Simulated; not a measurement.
# InSb3N: lattice vibrations and screening, part 2 of 4

The task, for InSb3N: relax the cell, tighten the relaxation for response calculations, compute the phonons at Γ and, if it has a gap, its response to an electric field and read the electric field gradients at the nuclei.

DFT PBE, scalar-relativistic, plane waves, PAW. The steps go on from the part before. The cell was made up by rule, so the compound may not exist in this form.

## (4) The relaxation

The input, input.yaml:

```yaml
crystal:
  lattice:
    - [4.8381323944, 0.0, 0.0]
    - [0.0, 4.8381323944, 0.0]
    - [0.0, 0.0, 4.8381323944]
  atoms:
    - { symbol: In, position: [0.0, 0.0, 0.0] }
    - { symbol: Sb, position: [0.5, 0.5, 0.0] }
    - { symbol: Sb, position: [0.0, 0.5, 0.5] }
    - { symbol: Sb, position: [0.5, 0.0, 0.5] }
    - { symbol: "N", position: [0.5, 0.5, 0.5] }
basis:
  ecutwfc: 420
kpoints:
  mp_grid: { grid: [8, 8, 8] }
hamiltonian:
  xc: pbe
scf:
  occupations: { method: gaussian, width: 0.1 }
output:
  forces: true
  stress: true
  eigenvalues: true
relax:
  adjacent_minimum: "off"
  f_tol: 0.005
  max_steps: 80
  cell: { stress_tol: 0.05 }
```

Standard output:

```text
Warning: RAYON_NUM_THREADS=1 ignored (pool sized by the plan → 1); use --threads N
Engine: dft, x86_64-unknown-linux-gnu
Pseudopotentials: kind: paw
Pseudopotential: In, paw, valence charge 13, recommended cutoff 420 eV (normal), In.paw
Pseudopotential: Sb, paw, valence charge 15, recommended cutoff 420 eV (normal), Sb.paw
Pseudopotential: N, paw, valence charge 5, recommended cutoff 420 eV (normal), N.paw
Functional definition: PBE
  parameter kappa = 0.804
  parameter beta = 0.06672455060314922
  exchange = pbe_x(kappa = kappa, mu = beta*pi^2/3)
  correlation = pbe_c(beta = beta)
Crystal: 5 atoms, lattice volume = 113.249 Å³
Basis set: ecut = 420 eV, 2205 PW (Γ), exchange–correlation on 72×72×72 points (8 copies of the dense FFT grid, shifted against one another)
Bands: 38, of which v1, the nominal top of the filled ones, is band 32 counted from 1 (31 counted from 0)
Symmetry: 48 space group operations
Space group: Pm-3m (ITA 221), of the structure as read, at distance tolerance 4.8e-5 Å
k-points: 35 of 512
Non-local potential: In, projectors of the file, l = 0: 2, l = 1: 2, l = 2: 2, l = 3: 2
Non-local potential: Sb, projectors of the file, l = 0: 2, l = 1: 2, l = 2: 2, l = 3: 2
Non-local potential: N, projectors of the file, l = 0: 2, l = 1: 2, l = 2: 1
PAW form: soft (Blöchl's): semilocal exchange-correlation on the pseudo side does not see the compensation charge
PAW one-centre angular grid: In, 590 points (default); XC on 64 Gauss nodes
PAW one-centre angular grid: Sb, 590 points (default); XC on 64 Gauss nodes
PAW one-centre angular grid: N, 110 points (default); XC on 64 Gauss nodes
Initial density: superposition of atomic densities (neutral atoms: chi_scale 0, normalization atom), corrected by the library's trained network
Initial wavefunctions: pseudopotential atomic-orbital guess
Functional: x = pbe(κ = 0.804, μ = 0.2195149727645171), c = pbe(β = 0.06672455060314922)
SCF iter   1: F=—  HF=-25432.576552 eV  |F-HF|=—  |Δ(HF+E_count)|=         —  Δρ=1.71e-3  dr2=2.29e-3  ethr=1.77e-3  ⟨swp⟩=6.8  Hψ=5565  notcnv=0
preconditioner: auto → Kerker (q_TF=auto, 2.474 Å⁻¹)  [metal: Δε(μ)=0.040 eV  Ē_g=10.852 eV  σ=0.100 eV  W_gap=0.22  n_scr=26 (ndim 8)  ℏωp=20.0 eV  f_vac=0.000  D(μ)=3.99/eV (n_scr^D=26)]
SCF iter   2: F=—  HF=-25432.574770 eV  |F-HF|=—  |Δ(HF+E_count)|=   1.78e-3  Δρ=1.11e-3  dr2=1.15e-3  ethr=3.64e-6  ⟨swp⟩=2.0  Hψ=2685  notcnv=0
SCF iter   3: F=—  HF=-25432.574776 eV  |F-HF|=—  |Δ(HF+E_count)|=   6.35e-6  Δρ=4.12e-4  dr2=2.08e-4  ethr=1.83e-6  ⟨swp⟩=2.0  Hψ=2341  notcnv=0
SCF iter   4: F=—  HF=-25432.574774 eV  |F-HF|=—  |Δ(HF+E_count)|=   2.39e-6  Δρ=1.50e-4  dr2=2.88e-5  ethr=3.31e-7  ⟨swp⟩=1.7  Hψ=1585  notcnv=0
SCF iter   5: F=—  HF=-25432.574808 eV  |F-HF|=—  |Δ(HF+E_count)|=   3.45e-5  Δρ=3.96e-5  dr2=2.65e-6  ethr=4.57e-8  ⟨swp⟩=2.5  Hψ=1995  notcnv=0
SCF iter   6: F=—  HF=-25432.574808 eV  |F-HF|=—  |Δ(HF+E_count)|=   4.64e-7  Δρ=9.23e-6  dr2=2.44e-7  ethr=4.20e-9  ⟨swp⟩=2.0  Hψ=2058  notcnv=0
SCF iter   7: F=-25432.574808 eV  HF=-25432.574808 eV  |F-HF|=1.25e-8  |Δ(HF+E_count)|=   4.84e-8  Δρ=4.49e-6  dr2=1.75e-8  ethr=1.59e-10  ⟨swp⟩=7.7  Hψ=4956  notcnv=0
SCF 1 converged in 7 iterations: F = -25432.574808 eV  dr2 = 1.75e-8
relax step   1: F+E_penalty+E_count = -25432.57480768 eV  Δ(F+E_penalty+E_count) = +0.000e0 eV  max|allowed force component| = 2.701e-28 eV/Å  Δτ_max = 0.0000 Å  P = +0.523 GPa  Ω = 113.249 Å³  (7 SCF iters, dr2 threshold 1.00e-7 eV, accepted)
Crystal: 5 atoms, lattice volume = 114.686 Å³
Initial density: handed on by an earlier stage of this run
Initial wavefunctions: those handed on with the density
iter 1 solved again at ethr=1.53e-6 eV; its pass at ethr=3.10e-3 eV (dr2=9.61e-4 eV) is discarded
SCF iter   1: F=—  HF=-25432.574725 eV  |F-HF|=—  |Δ(HF+E_count)|=         —  Δρ=8.86e-4  dr2=1.02e-3  ethr=1.53e-6  ⟨swp⟩=3.4  Hψ=6777  notcnv=0
preconditioner: auto → Kerker (q_TF=auto, 2.469 Å⁻¹)  [metal: Δε(μ)=0.035 eV  Ē_g=10.793 eV  σ=0.100 eV  W_gap=0.19  n_scr=26 (ndim 8)  ℏωp=19.9 eV  f_vac=0.000  D(μ)=4.08/eV (n_scr^D=26)]
SCF iter   2: F=—  HF=-25432.574581 eV  |F-HF|=—  |Δ(HF+E_count)|=   1.44e-4  Δρ=4.17e-4  dr2=2.39e-4  ethr=1.53e-6  ⟨swp⟩=2.0  Hψ=1471  notcnv=0
SCF iter   3: F=—  HF=-25432.574589 eV  |F-HF|=—  |Δ(HF+E_count)|=   7.97e-6  Δρ=7.50e-5  dr2=8.19e-6  ethr=3.79e-7  ⟨swp⟩=2.0  Hψ=1899  notcnv=0
SCF iter   4: F=—  HF=-25432.574589 eV  |F-HF|=—  |Δ(HF+E_count)|=   1.94e-7  Δρ=2.19e-5  dr2=6.93e-7  ethr=1.30e-8  ⟨swp⟩=2.0  Hψ=1556  notcnv=0
iter 5 did not close the SCF: its close was put off for the readings that it lacked (scf_convergence_deferred on its scf_iter line)
SCF iter   5: F=-25432.574588 eV  HF=-25432.574588 eV  |F-HF|=1.50e-7  |Δ(HF+E_count)|=   1.83e-7  Δρ=8.47e-6  dr2=1.71e-7  ethr=1.10e-9  ⟨swp⟩=2.0  Hψ=1913  notcnv=0
SCF iter   6: F=-25432.574588 eV  HF=-25432.574588 eV  |F-HF|=8.97e-9  |Δ(HF+E_count)|=   2.99e-8  Δρ=2.32e-6  dr2=1.06e-8  ethr=2.72e-10  ⟨swp⟩=2.9  Hψ=4296  notcnv=0
SCF 2 converged in 6 iterations: F = -25432.574588 eV  dr2 = 1.06e-8
relax step   2: F+E_penalty+E_count = -25432.57458846 eV  Δ(F+E_penalty+E_count) = +2.192e-4 eV  max|allowed force component| = 2.419e-29 eV/Å  Δτ_max = 0.0000 Å  P = -0.331 GPa  Ω = 114.686 Å³  energy of the carried Pulay correction = -1.038e-3 eV  (6 SCF iters, dr2 threshold 5.00e-7 eV, accepted)
Crystal: 5 atoms, lattice volume = 114.124 Å³
iter 1 solved again at ethr=2.54e-7 eV; its pass at ethr=3.10e-3 eV (dr2=1.60e-4 eV) is discarded
SCF iter   1: F=—  HF=-25432.575568 eV  |F-HF|=—  |Δ(HF+E_count)|=         —  Δρ=3.42e-4  dr2=1.51e-4  ethr=2.54e-7  ⟨swp⟩=2.7  Hψ=6196  notcnv=0
preconditioner: auto → Kerker (q_TF=auto, 2.471 Å⁻¹)  [metal: Δε(μ)=0.038 eV  Ē_g=10.819 eV  σ=0.100 eV  W_gap=0.21  n_scr=26 (ndim 8)  ℏωp=20.0 eV  f_vac=0.000  D(μ)=4.04/eV (n_scr^D=26)]
SCF iter   2: F=—  HF=-25432.575588 eV  |F-HF|=—  |Δ(HF+E_count)|=   1.99e-5  Δρ=1.59e-4  dr2=3.45e-5  ethr=2.40e-7  ⟨swp⟩=2.0  Hψ=1472  notcnv=0
SCF iter   3: F=—  HF=-25432.575583 eV  |F-HF|=—  |Δ(HF+E_count)|=   5.30e-6  Δρ=2.78e-5  dr2=1.20e-6  ethr=5.47e-8  ⟨swp⟩=2.0  Hψ=1896  notcnv=0
iter 4 did not close the SCF: its close was put off for the readings that it lacked (scf_convergence_deferred on its scf_iter line)
SCF iter   4: F=-25432.575583 eV  HF=-25432.575583 eV  |F-HF|=6.15e-8  |Δ(HF+E_count)|=   4.28e-8  Δρ=5.35e-6  dr2=9.03e-8  ethr=1.90e-9  ⟨swp⟩=2.0  Hψ=1507  notcnv=0
iter 5 did not close the SCF: its close was put off for the readings that it lacked (scf_convergence_deferred on its scf_iter line)
SCF iter   5: F=-25432.575583 eV  HF=-25432.575583 eV  |F-HF|=1.33e-8  |Δ(HF+E_count)|=   2.15e-8  Δρ=2.23e-6  dr2=1.57e-8  ethr=1.43e-10  ⟨swp⟩=2.0  Hψ=1912  notcnv=0
SCF iter   6: F=-25432.575583 eV  HF=-25432.575583 eV  |F-HF|=7.42e-10  |Δ(HF+E_count)|=   4.24e-9  Δρ=7.36e-7  dr2=1.17e-9  ethr=2.50e-11  ⟨swp⟩=1.4  Hψ=4073  notcnv=0
SCF 3 converged in 6 iterations: F = -25432.575583 eV  dr2 = 1.17e-9
relax step   3: F+E_penalty+E_count = -25432.57558280 eV  Δ(F+E_penalty+E_count) = -9.943e-4 eV  max|allowed force component| = 7.268e-29 eV/Å  Δτ_max = 0.0000 Å  P = -0.004 GPa  Ω = 114.124 Å³  energy of the carried Pulay correction = -6.339e-4 eV  (6 SCF iters, dr2 threshold 2.75e-7 eV, accepted)
Initial wavefunctions: pseudopotential atomic-orbital guess (no wavefunctions were taken with the density)
iter 1 solved again at ethr=2.59e-7 eV; its pass at ethr=3.10e-3 eV (dr2=1.63e-4 eV) is discarded
SCF iter   1: F=—  HF=-25432.576157 eV  |F-HF|=—  |Δ(HF+E_count)|=         —  Δρ=1.83e-5  dr2=6.17e-8  ethr=2.59e-7  ⟨swp⟩=3.0  Hψ=8541  notcnv=0
eigensolver tolerance schedule: the retry pair's looser diagonalisation over-reported the residual by 2638.96 of it (diagonalisation noise at 0.28 of the residual, at the tolerance the schedule requests for it); recorded, not acted on — ethr = c·dr2/N_el stays at c = 1.0e-1
SCF iter   2: F=—  HF=-25432.576198 eV  |F-HF|=—  |Δ(HF+E_count)|=   4.13e-5  Δρ=9.20e-6  dr2=1.38e-8  ethr=9.80e-11  ⟨swp⟩=3.0  Hψ=2764  notcnv=0
SCF iter   3: F=—  HF=-25432.576198 eV  |F-HF|=—  |Δ(HF+E_count)|=   4.72e-8  Δρ=1.47e-6  dr2=1.14e-9  ethr=2.18e-11  ⟨swp⟩=2.0  Hψ=1910  notcnv=0
SCF iter   4: F=—  HF=-25432.576198 eV  |F-HF|=—  |Δ(HF+E_count)|=  7.28e-10  Δρ=4.79e-7  dr2=1.43e-10  ethr=1.80e-12  ⟨swp⟩=2.0  Hψ=1875  notcnv=0
iter 5 did not close the SCF: its close was put off for the readings that it lacked (scf_convergence_deferred on its scf_iter line)
SCF iter   5: F=-25432.576198 eV  HF=-25432.576198 eV  |F-HF|=3.64e-12  |Δ(HF+E_count)|=  8.00e-11  Δρ=6.91e-8  dr2=9.95e-12  ethr=1.00e-12  ⟨swp⟩=1.4  Hψ=1348  notcnv=0
SCF iter   6: F=-25432.576198 eV  HF=-25432.576198 eV  |F-HF|=1.09e-11  |Δ(HF+E_count)|=  1.46e-11  Δρ=3.02e-8  dr2=2.05e-12  ethr=1.00e-12  ⟨swp⟩=3.1  Hψ=4344  notcnv=0
SCF 4 converged in 6 iterations: F = -25432.576198 eV  dr2 = 2.05e-12
relax step   4: F+E_penalty+E_count = -25432.57619831 eV  Δ(F+E_penalty+E_count) = -6.155e-4 eV  max|allowed force component| = 4.239e-29 eV/Å  Δτ_max = 0.0000 Å  P = +0.000 GPa  Ω = 114.124 Å³  stress off target by 2.06e-4 GPa  SCF on the basis re-selected at this cell (its energy is not comparable with the rows above)  (6 SCF iters)
basis re-selected at this cell: Δ(F+E_penalty+E_count) = -6.155e-4 eV, ΔP = +0.004 GPa vs the last step (what re-selecting the basis moved, of the pressure what is left beyond the Pulay correction that the steps carried, after the strain that the cell walked since its last selection, with what the two solves' SCF thresholds leave and, on support functions, any second-order correction that the steps lacked; it is no measure of the basis error at this ecutwfc). This SCF's stress stands 2.06e-4 GPa from its target on what of the cell is left free (relax.cell.stress_tol is 5.00e-2 GPa) and its largest allowed force component is 4.24e-29 eV/Å (relax.f_tol is 5.00e-3 eV/Å): within both
SCF converged after 6 iterations
Free energy (F): -25432.576198 eV
Harris-Foulkes:  -25432.576198 eV  (|F-HF|=1.09e-11)
Internal energy: -25432.555981 eV  (E = F + TS)
E sigma→0 (E₀):  -25432.566090 eV
Entropy (-TS):   -0.020217 eV (-4.043 meV/atom)
Fermi energy:    11.045096 eV
--- Per-component energies (eV) ---
  E_band       = -454.097741
  E_kinetic    = 987.123168
  E_local      = -5654.548048  (includes V_loc(G=0)·N_el)
  E_nonlocal   = 1497.266625
  E_hartree    = 2487.648401
  E_xc         = -690.487973
  E_vxc        = -463.800960  (∫ρ·V_xc dr)
  E_paw        = -18002.048947  (= ΣΔE_a)
  E_vpaw       = -1795.435463  (= ΣTr[D̂ρ^β])
  E_aug_tail   = 0.000109  (compensation charges beyond the density's cutoff)
  E_ewald      = -6057.509316
  E_smearing   = -0.020217  (= −TS)
  E_closure    = -0.000000  (closes the sum)
  Σ components = -25432.576198   (vs F -25432.576198, Δ=0.00e0)
--- Forces (eV/Å), atoms counted from 1 ---
  atom   1  In    -0.00000000     0.00000000     0.00000000
  atom   2  Sb     0.00000000    -0.00000000    -0.00000000
  atom   3  Sb    -0.00000000     0.00000000    -0.00000000
  atom   4  Sb    -0.00000000    -0.00000000    -0.00000000
  atom   5  N     -0.00000000     0.00000000    -0.00000000
  max |Σ_I F_I| component: 4.05e-29 eV/Å
--- Stress (GPa, compression-positive) ---
        0.000206       0.000000       0.000000
        0.000000       0.000206       0.000000
        0.000000       0.000000       0.000206
  P = ⅓ Tr σ = 0.0002 GPa (0.002 kbar)
--- Band table (eV; the first three rows and the last of 35) ---
  k-point 0: bands = ["-18.3232", "-18.2988", "-18.2988", "-18.2988", "-18.2443", "-18.2443", "-18.2092", "-18.2092", "-18.2092", "-18.1979", "-18.1979", "-18.1818", "-18.1818", "-18.1818", "-18.1504", "-4.2760", "-3.3206", "-3.3206", "-3.3089", "-3.3089", "-3.3089", "1.6485", "3.4259", "3.4259", "4.9675", "4.9675", "4.9675", "8.5192", "9.8557", "9.8557", "9.8557", "11.4544", "11.4544", "11.4544", "15.7791", "15.7791", "16.0500", "16.0500"]
  k-point 1: bands = ["-18.3203", "-18.2987", "-18.2955", "-18.2955", "-18.2465", "-18.2443", "-18.2127", "-18.2127", "-18.2092", "-18.1978", "-18.1963", "-18.1820", "-18.1819", "-18.1819", "-18.1520", "-4.2411", "-3.3199", "-3.3186", "-3.3105", "-3.3105", "-3.3089", "1.5536", "2.9067", "3.4441", "5.0278", "5.0278", "5.8388", "7.9818", "9.7940", "9.7940", "10.4744", "11.1610", "11.2974", "11.2974", "15.5818", "15.9033", "15.9033", "16.1225"]
  k-point 2: bands = ["-18.3126", "-18.2983", "-18.2860", "-18.2860", "-18.2528", "-18.2442", "-18.2226", "-18.2226", "-18.2092", "-18.1975", "-18.1918", "-18.1823", "-18.1820", "-18.1820", "-18.1563", "-4.1514", "-3.3182", "-3.3144", "-3.3144", "-3.3139", "-3.3088", "1.1763", "2.5002", "3.4892", "5.1862", "5.1862", "7.1936", "7.4186", "9.5408", "9.5408", "10.6030", "11.1116", "11.1116", "11.4706", "14.8253", "15.5955", "15.5955", "16.0636"]
  k-point 34: bands = ["-18.2864", "-18.2864", "-18.2864", "-18.2561", "-18.2561", "-18.2561", "-18.2445", "-18.2445", "-18.2445", "-18.2020", "-18.1739", "-18.1739", "-18.1688", "-18.1688", "-18.1688", "-3.5830", "-3.3402", "-3.3402", "-3.3402", "-3.2918", "-3.2918", "1.4094", "1.4094", "1.4094", "6.2256", "6.2256", "6.2256", "6.4643", "10.2892", "10.2892", "10.2892", "10.6736", "13.8771", "13.8771", "14.4609", "14.4609", "14.4609", "17.2383"]
--- Relaxed structure (3 steps of the walk, 3 accepted, 1 SCFs on fresh bases) ---
  F+E_penalty+E_count = -25432.57619831 eV   max|allowed force component| = 4.239e-29 eV/Å   (the final SCF, on the basis selected at the relaxed cell)
  cell:  # Å, volume = 114.1245 Å³
    - [4.850571636260611, -1.2839532962581572e-34, 1.2839532962581572e-34]
    - [-3.851859888774472e-34, 4.850571636260611, -9.62964972193618e-35]
    - [-1.2839532962581572e-34, -9.62964972193618e-35, 4.850571636260611]
  atoms:
    - { symbol: In, position: [2.3884380838743363e-35, 2.9192021026790275e-35, 9.288370326714337e-36] }
    - { symbol: Sb, position: [0.49999999999999994, 0.49999999999999994, -2.0567105723386306e-35] }
    - { symbol: Sb, position: [-5.573022196050324e-35, 0.49999999999999994, 0.49999999999999994] }
    - { symbol: Sb, position: [0.49999999999999994, 9.288370326972596e-36, 0.49999999999999994] }
    - { symbol: N, position: [0.49999999999999994, 0.49999999999999994, 0.49999999999999994] }
```

Wall time 22 s (1 thread of an x86-64 CPU, shared host); peak memory 0.61 GiB.

Step by step:

```csv
step,energy from step 1 (eV/cell),largest force component (eV/Å),pressure (GPa),volume (Å³)
1,0.0000,0.0000,0.52,113.25
2,0.0002,0.0000,-0.33,114.69
3,-0.0008,0.0000,0.00,114.12
4,-0.0014,0.0000,0.00,114.12
```

Step 1 is the start. Step 4 repeats the geometry before it on a plane-wave basis chosen anew for that cell, so its energy need not be comparable with the rows above.

|  | before | after | change |
| --- | --- | --- | --- |
| a (Å) | 4.838 | 4.851 | +0.3 % |
| b (Å) | 4.838 | 4.851 | +0.3 % |
| c (Å) | 4.838 | 4.851 | +0.3 % |
| volume (Å³/atom) | 22.65 | 22.82 | +0.8 % |
| shortest distance (Å) | 2.419 | 2.425 | +0.3 % |
| space group (0.01 Å) | Pm-3m | Pm-3m | same |

The run keeps the 48 symmetry operations of the start, so it could not have lowered the symmetry.

The cell was built by a swap of Sc by Sb in Sc3InN; it need not be the stable form of this composition.

[end of part 2 of 4]
